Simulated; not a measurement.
# TbGa (CrB type): the equilibrium volume

Aim: the volume at which the pressure of TbGa (CrB type) vanishes.

Program: an electronic-structure code. Level of theory: DFT PBE, scalar-relativistic, plane waves, PAW. These are calculated values, not measurements.

6 further runs of the same task are left out: 6 that didn't finish.

## 1. The structure to begin with

It takes space group Cmcm (No. 63, orthorhombic). The conventional cell has a = 4.215 Å, b = 11.138 Å, c = 4.153 Å, α = 90.00°, β = 90.00°, γ = 90.00°. Tb (site symmetry m2m) is surrounded by 7 Ga at 3.09 to 3.24 Å. Ga (site symmetry m2m) is surrounded by 2 Ga at 2.52 Å.

Structure file:

```cif
data_structure
_symmetry_space_group_name_H-M 'P 1'
_symmetry_Int_Tables_number 1
_cell_length_a 5.9543
_cell_length_b 5.9543
_cell_length_c 4.1531
_cell_angle_alpha 90.000
_cell_angle_beta 90.000
_cell_angle_gamma 138.544
_cell_volume 97.48
loop_
_atom_site_label
_atom_site_type_symbol
_atom_site_fract_x
_atom_site_fract_y
_atom_site_fract_z
_atom_site_occupancy
Tb1 Tb 0.85475 0.14525 0.25000 1
Tb2 Tb 0.14525 0.85475 0.75000 1
Ga1 Ga 0.56400 0.43600 0.25000 1
Ga2 Ga 0.43600 0.56400 0.75000 1
```

Starting moments: Tb 6.00 μB.

## 2. Relaxing cell and atoms

Contents of input.yaml:

```yaml
crystal:
  lattice:
    - [2.1074207726, -5.5689347526, 0.0]
    - [2.1074207726, 5.5689347526, 0.0]
    - [0.0, 0.0, 4.153137465]
  atoms:
    - { symbol: Tb, position: [0.85475, 0.14525, 0.25], spin: 6.0 }
    - { symbol: Tb, position: [0.14525, 0.85475, 0.75], spin: 6.0 }
    - { symbol: Ga, position: [0.564, 0.436, 0.25] }
    - { symbol: Ga, position: [0.436, 0.564, 0.75] }
basis:
  ecutwfc: 420
  ecutrho_ratio: 4
kpoints:
  mp_grid: { grid: [8, 8, 8] }
hamiltonian:
  xc: pbe
scf:
  occupations: { method: gaussian, width: 0.05 }
output:
  forces: true
  stress: true
  eigenvalues: true
  populations: true
magnetization:
  spin_polarized: true
relax:
  f_tol: 0.01
  max_steps: 60
  cell: { stress_tol: 0.04 }
```

On the command line:

```sh
> dft run input.yaml --threads 2 --pin off --max-ram 2662MiB --backend cpu --events-out ev --progress --plain --runs-dir out
```

The program printed:

```text
Warning: RAYON_NUM_THREADS=2 ignored (pool sized by the plan → 2); use --threads N
Tb: projections on atomic orbitals take those of the free atom [Kr 4d10] 4f9 5s2 5p6 5d0 6s2, of charge +0.00 (hamiltonian.pseudopotentials.projection_atoms); the dataset's partial waves leave at most 4.5e-4 of an orbital's norm unspanned inside its sphere
Engine: dft, aarch64-unknown-linux-gnu
Pseudopotentials: kind: paw
Pseudopotential: Tb, paw, valence charge 19, recommended cutoff 420 eV (normal), Tb.paw
Pseudopotential: Ga, paw, valence charge 13, recommended cutoff 420 eV (normal), Ga.paw
Functional definition: PBE
  parameter kappa = 0.804
  parameter beta = 0.06672455060314922
  exchange = pbe_x(kappa = kappa, mu = beta*pi^2/3)
  correlation = pbe_c(beta = beta)
Crystal: 4 atoms, lattice volume = 97.483 Å³
Basis set: ecut = 420 eV, 1845 PW (Γ), exchange–correlation on 80×80×60 points (8 copies of the dense FFT grid, shifted against one another)
Bands: 46, of which v1, the nominal top of the filled ones, is band 32 counted from 1 (31 counted from 0)
Symmetry: 8 space group operations
Space group: Cmcm (ITA 63), of the structure as read, at distance tolerance 4.6e-5 Å
Magnetic group: BNS 63.457 (UNI 555), of the structure as read, at distance tolerance 4.6e-5 Å
k-points: 105 of 512
Non-local potential: Tb, projectors of the file, l = 0: 3, l = 1: 2, l = 2: 2, l = 3: 3
Non-local potential: Ga, projectors of the file, l = 0: 2, l = 1: 2, l = 2: 3, l = 3: 1
PAW form: soft (Blöchl's): semilocal exchange-correlation on the pseudo side does not see the compensation charge
PAW one-centre angular grid: Tb, 590 points (default); XC on 64 Gauss nodes
PAW one-centre angular grid: Ga, 590 points (default); XC on 64 Gauss nodes
Initial density: superposition of atomic densities (chi_scale 0.1, normalization cell)
Starting moments: Σ|m| = 12 μB on 2 of 4 sites
Initial wavefunctions: pseudopotential atomic-orbital guess
Functional: x = pbe(κ = 0.804, μ = 0.2195149727645171), c = pbe(β = 0.06672455060314922)
SCF iter   1: F=—  HF=-27455.355835 eV  |F-HF|=—  |Δ(HF+E_count)|=         —  Δρ=3.52e-2 (↑1.45e-2 ↓3.52e-2)  dr2=2.82e0  dr2_m=2.52e-1  M=11.964 μB ∫|m|=11.975 μB  β_m=0.30  ethr=3.10e-3  ⟨swp⟩=5.8  Hψ=34099  notcnv=0  defer=5
Mixer restart at iter 1: flushing history
preconditioner: auto → Kerker (q_TF=auto, 2.544 Å⁻¹)  [metal: Δε(μ)=0.000 eV  Ē_g=12.361 eV  σ=0.050 eV  W_gap=0.00  n_scr=26 (ndim 8)  ℏωp=29.1 eV  f_vac=0.000  D(μ)=37.57/eV (n_scr^D=972)]
spin=Collinear: Kerker preconditioning applied to the charge; magnetization (m = ρ↑ − ρ↓) channel mixes plain (no charge-response kernel on spin).
SCF iter   2: F=—  HF=-27455.486389 eV  |F-HF|=—  |Δ(HF+E_count)|=   1.31e-1  Δρ=2.64e-2 (↑1.23e-2 ↓2.64e-2)  dr2=1.66e0  dr2_m=1.85e-1  M=11.995 μB ∫|m|=12.006 μB  β_m=0.57  ethr=3.10e-3  ⟨swp⟩=2.8  Hψ=15199  notcnv=0  defer=641
SCF iter   3: F=—  HF=-27455.726174 eV  |F-HF|=—  |Δ(HF+E_count)|=   2.40e-1  Δρ=1.66e-2 (↑7.87e-3 ↓1.66e-2)  dr2=6.63e-1  dr2_m=2.05e-2  M=12.164 μB ∫|m|=12.187 μB  β_m=0.54  ethr=2.59e-3  ⟨swp⟩=3.2  Hψ=16661  notcnv=0  defer=641
SCF iter   4: F=—  HF=-27455.629491 eV  |F-HF|=—  |Δ(HF+E_count)|=   9.67e-2  Δρ=5.92e-3 (↑2.00e-3 ↓5.92e-3)  dr2=2.11e-2  dr2_m=7.57e-3  M=12.265 μB ∫|m|=12.292 μB  β_m=0.77  ethr=1.04e-3  ⟨swp⟩=3.1  Hψ=21628  notcnv=0  defer=809
SCF iter   5: F=—  HF=-27455.779942 eV  |F-HF|=—  |Δ(HF+E_count)|=         —  Δρ=6.64e-3 (↑1.20e-3 ↓6.64e-3)  dr2=2.06e-2  dr2_m=9.41e-3  M=12.346 μB ∫|m|=12.380 μB  β_m=1.00  ethr=3.29e-5  ⟨swp⟩=2.5  Hψ=20446  notcnv=0  defer=829
Mixer restart at iter 5: flushing history
SCF iter   6: F=—  HF=-27455.764759 eV  |F-HF|=—  |Δ(HF+E_count)|=   1.52e-2  Δρ=2.10e-3 (↑2.10e-3 ↓1.75e-3)  dr2=8.12e-3  dr2_m=4.47e-4  M=12.424 μB ∫|m|=12.463 μB  β_m=0.77  ethr=7.81e-5  ⟨swp⟩=3.0  Hψ=20428  notcnv=0  defer=829
SCF iter   7: F=—  HF=-27455.766238 eV  |F-HF|=—  |Δ(HF+E_count)|=   1.48e-3  Δρ=2.04e-3 (↑1.85e-3 ↓2.04e-3)  dr2=1.11e-2  dr2_m=2.60e-4  M=12.470 μB ∫|m|=12.514 μB  β_m=0.57  ethr=1.27e-5  ⟨swp⟩=3.1  Hψ=23578  notcnv=0  defer=828
SCF iter   8: F=—  HF=-27455.759269 eV  |F-HF|=—  |Δ(HF+E_count)|=   6.97e-3  Δρ=5.72e-4 (↑5.49e-4 ↓5.72e-4)  dr2=3.10e-4  dr2_m=2.00e-4  M=12.474 μB ∫|m|=12.517 μB  β_m=0.79  ethr=1.27e-5  ⟨swp⟩=2.5  Hψ=19695  notcnv=0  defer=828
SCF iter   9: F=—  HF=-27455.761308 eV  |F-HF|=—  |Δ(HF+E_count)|=   2.04e-3  Δρ=2.80e-4 (↑2.80e-4 ↓2.69e-4)  dr2=2.34e-4  dr2_m=2.27e-5  M=12.541 μB ∫|m|=12.591 μB  β_m=0.73  ethr=4.85e-7  ⟨swp⟩=2.8  Hψ=19004  notcnv=0  defer=828
SCF iter  10: F=—  HF=-27455.761412 eV  |F-HF|=—  |Δ(HF+E_count)|=   1.04e-4  Δρ=1.37e-4 (↑1.30e-4 ↓1.37e-4)  dr2=8.01e-5  dr2_m=5.27e-6  M=12.556 μB ∫|m|=12.608 μB  β_m=0.86  ethr=3.66e-7  ⟨swp⟩=2.0  Hψ=15527  notcnv=0  defer=828
SCF iter  11: F=—  HF=-27455.761432 eV  |F-HF|=—  |Δ(HF+E_count)|=   2.00e-5  Δρ=6.32e-5 (↑4.00e-5 ↓6.32e-5)  dr2=1.12e-5  dr2_m=1.17e-6  M=12.564 μB ∫|m|=12.616 μB  β_m=0.93  ethr=1.25e-7  ⟨swp⟩=2.0  Hψ=15943  notcnv=0  defer=828
SCF iter  12: F=—  HF=-27455.761434 eV  |F-HF|=—  |Δ(HF+E_count)|=   1.39e-6  Δρ=1.86e-5 (↑1.00e-5 ↓1.86e-5)  dr2=5.98e-7  dr2_m=1.05e-7  M=12.566 μB ∫|m|=12.619 μB  β_m=0.96  ethr=1.75e-8  ⟨swp⟩=2.0  Hψ=16402  notcnv=0  defer=828
SCF iter  13: F=—  HF=-27456.360945 eV  |F-HF|=—  |Δ(HF+E_count)|=         —  Δρ=2.86e-2 (↑2.61e-4 ↓2.86e-2)  dr2=1.32e-1  dr2_m=1.83e-1  M=12.522 μB ∫|m|=12.581 μB  β_m=1.00  ethr=9.35e-10  ⟨swp⟩=2.2  Hψ=16071  notcnv=0  defer=828
Mixer restart at iter 13: flushing history
SCF iter  14: F=—  HF=-27455.718691 eV  |F-HF|=—  |Δ(HF+E_count)|=   6.42e-1  Δρ=2.71e-3 (↑5.75e-4 ↓2.71e-3)  dr2=2.41e-3  dr2_m=1.41e-3  M=12.528 μB ∫|m|=12.587 μB  β_m=0.96  ethr=7.81e-5  ⟨swp⟩=3.2  Hψ=20336  notcnv=0  defer=828
SCF iter  15: F=—  HF=-27455.721082 eV  |F-HF|=—  |Δ(HF+E_count)|=   2.39e-3  Δρ=7.58e-4 (↑4.49e-4 ↓7.58e-4)  dr2=7.73e-4  dr2_m=8.14e-5  M=12.541 μB ∫|m|=12.602 μB  β_m=0.98  ethr=3.77e-6  ⟨swp⟩=2.0  Hψ=18515  notcnv=0  defer=854
SCF iter  16: F=—  HF=-27455.721911 eV  |F-HF|=—  |Δ(HF+E_count)|=         —  Δρ=5.91e-4 (↑5.91e-4 ↓4.98e-4)  dr2=8.70e-4  dr2_m=1.16e-5  M=12.548 μB ∫|m|=12.609 μB  ethr=1.21e-6  ⟨swp⟩=2.7  Hψ=19271  notcnv=0  defer=843
Mixer restart at iter 16: flushing history
SCF iter  17: F=—  HF=-27455.761435 eV  |F-HF|=—  |Δ(HF+E_count)|=         —  Δρ=1.52e-5 (↑2.58e-6 ↓1.52e-5)  dr2=1.81e-7  dr2_m=5.20e-8  M=12.565 μB ∫|m|=12.618 μB  β_m=0.98  ethr=9.35e-10  ⟨swp⟩=4.3  Hψ=27695  notcnv=0  defer=821
SCF iter  18: F=—  HF=-27455.761435 eV  |F-HF|=—  |Δ(HF+E_count)|=   8.55e-8  Δρ=6.32e-6 (↑5.48e-6 ↓6.32e-6)  dr2=5.61e-8  dr2_m=7.70e-9  M=12.565 μB ∫|m|=12.618 μB  β_m=0.84  ethr=2.83e-10  ⟨swp⟩=2.0  Hψ=18110  notcnv=0  defer=821
SCF iter  19: F=—  HF=-27455.761435 eV  |F-HF|=—  |Δ(HF+E_count)|=   8.78e-9  Δρ=4.19e-6 (↑2.35e-6 ↓4.19e-6)  dr2=3.19e-8  dr2_m=2.83e-9  M=12.565 μB ∫|m|=12.617 μB  β_m=0.71  ethr=8.76e-11  ⟨swp⟩=2.0  Hψ=16436  notcnv=0  defer=821
SCF iter  20: F=-27455.761435 eV  HF=-27455.761435 eV  |F-HF|=1.20e-8  |Δ(HF+E_count)|=   9.54e-9  Δρ=6.81e-6 (↑1.31e-6 ↓6.81e-6)  dr2=1.62e-8  dr2_m=1.07e-8  M=12.565 μB ∫|m|=12.617 μB  ethr=4.99e-11  ⟨swp⟩=8.9  Hψ=45052  notcnv=0
SCF 1 converged in 20 iterations: F = -27455.761435 eV  dr2 = 1.62e-8
relax step   1: F+E_penalty+E_count = -27455.76143482 eV  Δ(F+E_penalty+E_count) = +0.000e0 eV  max|allowed force component| = 6.734e-1 eV/Å  Δτ_max = 0.0000 Å  P = +0.728 GPa  Ω = 97.483 Å³  (20 SCF iters, dr2 threshold 1.00e-7 eV, accepted)
[... 19 lines left out ...]
relax step   2: F+E_penalty+E_count = -27455.84238624 eV  Δ(F+E_penalty+E_count) = -8.095e-2 eV  max|allowed force component| = 2.042e-1 eV/Å  Δτ_max = 0.0815 Å  P = +0.703 GPa  Ω = 97.527 Å³  energy of the carried Pulay correction = -1.552e-5 eV  (10 SCF iters, dr2 threshold 4.00e-7 eV, accepted)
[... 15 lines left out ...]
relax step   3: F+E_penalty+E_count = -27455.85031679 eV  Δ(F+E_penalty+E_count) = -7.931e-3 eV  max|allowed force component| = 2.453e-2 eV/Å  Δτ_max = 0.0307 Å  P = -0.310 GPa  Ω = 99.270 Å³  energy of the carried Pulay correction = -6.317e-4 eV  (9 SCF iters, dr2 threshold 4.00e-7 eV, accepted)
[... 13 lines left out ...]
relax step   4: F+E_penalty+E_count = -27455.85187332 eV  Δ(F+E_penalty+E_count) = -1.557e-3 eV  max|allowed force component| = 4.635e-3 eV/Å  Δτ_max = 0.0025 Å  P = +0.019 GPa  Ω = 98.643 Å³  energy of the carried Pulay correction = -4.113e-4 eV  (7 SCF iters, dr2 threshold 4.00e-7 eV, accepted)
[... 15 lines left out ...]
relax step   5: F+E_penalty+E_count = -27455.85241654 eV  Δ(F+E_penalty+E_count) = -5.432e-4 eV  max|allowed force component| = 4.591e-3 eV/Å  Δτ_max = 0.0000 Å  P = +0.020 GPa  Ω = 98.643 Å³  stress off target by 3.55e-2 GPa  SCF on the basis re-selected at this cell (its energy is not comparable with the rows above)  (10 SCF iters)
basis re-selected at this cell: Δ(F+E_penalty+E_count) = -5.432e-4 eV, ΔP = +0.002 GPa vs the last step (what re-selecting the basis moved, of the pressure what is left beyond the Pulay correction that the steps carried, after the strain that the cell walked since its last selection, with what the two solves' SCF thresholds leave and, on support functions, any second-order correction that the steps lacked; it is no measure of the basis error at this ecutwfc). This SCF's stress stands 3.55e-2 GPa from its target on what of the cell is left free (relax.cell.stress_tol is 4.00e-2 GPa) and its largest allowed force component is 4.59e-3 eV/Å (relax.f_tol is 1.00e-2 eV/Å): within both
SCF converged after 10 iterations
Magnetization: 12.3510 μB (38.1755 up, 25.8245 down)
Absolute magnetization: 12.4061 μB (∫|ρ↑−ρ↓|, with the PAW one-centre terms)
Spin contamination: 0.0744 ħ² per cell (⟨S²⟩ above its minimum at these occupations)
Per-site moments (μB) at R_I (Å): [(5.936448634807931, 1.2746992050907489), (5.93644863480793, 1.2746992050907489), (-0.008009116142958258, 1.0829760148024523), (-0.008009116142957858, 1.0829760148024523)]
Free energy (F): -27455.852417 eV
Harris-Foulkes:  -27455.852417 eV  (|F-HF|=0.00e0)
Internal energy: -27455.847583 eV  (E = F + TS)
E sigma→0 (E₀):  -27455.850000 eV
Entropy (-TS):   -0.004834 eV (-1.208 meV/atom)
Fermi energy:    11.397730 eV
--- Per-component energies (eV) ---
  E_band       = -79.016862
  E_kinetic    = 935.952526
  E_local      = -9285.337536  (includes V_loc(G=0)·N_el)
  E_nonlocal   = 2172.248394
  E_hartree    = 4001.080745
  E_xc         = -518.102317
  E_vxc        = -527.654559  (∫ρ·V_xc dr)
  E_paw        = -17402.691143  (= ΣΔE_a)
  E_vpaw       = -1376.386851  (= ΣTr[D̂ρ^β])
  E_aug_tail   = -0.000239  (compensation charges beyond the density's cutoff)
  E_ewald      = -7358.998013
  E_smearing   = -0.004834  (= −TS)
  E_closure    = -0.000000  (closes the sum)
  Σ components = -27455.852417   (vs F -27455.852417, Δ=0.00e0)
--- Forces (eV/Å), atoms counted from 1 ---
  atom   1  Tb    -0.00000000    -0.00459079    -0.00000000
  atom   2  Tb     0.00000000     0.00459079     0.00000000
  atom   3  Ga     0.00000000     0.00058214     0.00000000
  atom   4  Ga    -0.00000000    -0.00058214    -0.00000000
  max |Σ_I F_I| component: 2.78e-17 eV/Å
--- Stress (GPa, compression-positive) ---
        0.008086      -0.000000      -0.000000
       -0.000000       0.035538       0.000000
       -0.000000       0.000000       0.016867
  P = ⅓ Tr σ = 0.0202 GPa (0.202 kbar)
--- Band table (eV; the first three rows and the last of 210) ---
  k-point 0 ↑: bands = ["-34.6718", "-34.6444", "-11.4636", "-11.3100", "-11.2731", "-11.2498", "-11.1647", "-11.1288", "-2.7898", "-2.7134", "-2.6617", "-2.6589", "-2.5933", "-2.5117", "-2.5084", "-2.4853", "-2.4775", "-2.4101", "3.0134", "6.9881", "7.1166", "7.1178", "7.1234", "7.1289", "7.2025", "7.2112", "7.2146", "7.2181", "7.2195", "7.2349", "7.2386", "7.2721", "8.1646", "8.1882", "9.9381", "10.8870", "10.9143", "11.6652", "12.2555", "12.8829", "13.2101", "14.0688", "14.5816", "14.7287", "15.5881", "15.7511"]
[... 3 lines left out ...]
--- Relaxed structure (4 steps of the walk, 4 accepted, 1 SCFs on fresh bases) ---
  F+E_penalty+E_count = -27455.85241654 eV   max|allowed force component| = 4.591e-3 eV/Å   (the final SCF, on the basis selected at the relaxed cell)
  cell:  # Å, volume = 98.6425 Å³
    - [2.1865228773061767, -5.468821180671158, 1.2653556509685952e-32]
    - [2.1865228773061767, 5.468821180671158, -1.3447258901365308e-32]
    - [-7.820828146428501e-34, -9.73258613777769e-33, 4.124644653724962]
  atoms:
    - { symbol: Tb, position: [0.8601091844083508, 0.13989081559164918, 0.25] }
    - { symbol: Tb, position: [0.13989081559164918, 0.8601091844083508, 0.75] }
    - { symbol: Ga, position: [0.5742693842527306, 0.4257306157472692, 0.25] }
    - { symbol: Ga, position: [0.4257306157472692, 0.5742693842527306, 0.75] }
--- Löwdin populations: 4 sites ---
  site symbol       q [e]    m [muB]
     0     Tb     18.6851     6.1024
     1     Tb     18.6851     6.1024
     2     Ga     13.2640     0.0406
     3     Ga     13.2640     0.0406
  spilling = 0.001590 (of n_electrons = 64.000000)
```

Caution: an open 4f shell can settle in several states, and this one may not be the lowest; forces, stress and fits on open 4f magnets are not reliable in this version.

Run time: 8.6 min. Hardware: 2 threads of Arm Neoverse N1, shared host; peak memory 1.2 GiB.

The steps of the relaxation:

| step | energy from step 1 (meV/atom) | largest force component (eV/Å) | pressure (GPa) | volume (Å³/atom) |
| --- | --- | --- | --- | --- |
| 1 | 0.0 | 0.673 | 0.73 | 24.371 |
| 2 | -20.2 | 0.204 | 0.70 | 24.382 |
| 3 | -22.2 | 0.025 | -0.31 | 24.817 |
| 4 | -22.6 | 0.005 | 0.02 | 24.661 |
| 5 | -22.7 | 0.005 | 0.02 | 24.661 |

Step 1 is the start. Step 5 repeats the geometry before it on a plane-wave basis chosen anew for the final cell, which shifts the energy by -0.1 meV/atom.

Read off: volume 24.661 Å³/atom, pressure 0.02 GPa, no gap, moments in the atoms' spheres Tb 5.94 μB.

## 3. The cell, before and after

The cell before and after:

| cell as typed | before | after | change |
| --- | --- | --- | --- |
| a (Å) | 5.954 | 5.890 | -1.1 % |
| b (Å) | 5.954 | 5.890 | -1.1 % |
| c (Å) | 4.153 | 4.125 | -0.7 % |
| γ (°) | 138.54 | 136.42 | -2.13° |
| volume (Å³/atom) | 24.371 | 24.661 | +1.2 % |
| shortest distance (Å) | 2.519 | 2.625 | +4.2 % |
| space group | Cmcm | Cmcm | same |

## 4. What came out

```
               quantity                                                                       value
                 volume                                                              24.661 Å³/atom
               pressure                                                                    0.02 GPa
      conventional cell  a = 4.373 Å, b = 10.938 Å, c = 4.125 Å, α = 90.00°, β = 90.00°, γ = 90.00°
        gap on the mesh                                                                none (metal)
spin moments in spheres                                                                  Tb 5.94 μB
```

In words: From the first run shown, the volume went from 24.37 to 24.66 Å³/atom (+1.2 %) in one relaxation, where the pressure is zero within 0.02 GPa. No U acts on the 4f shell, so its levels can lie too near the Fermi level. Spin–orbit coupling is left out, though the cell holds Tb; it splits the 4f levels.
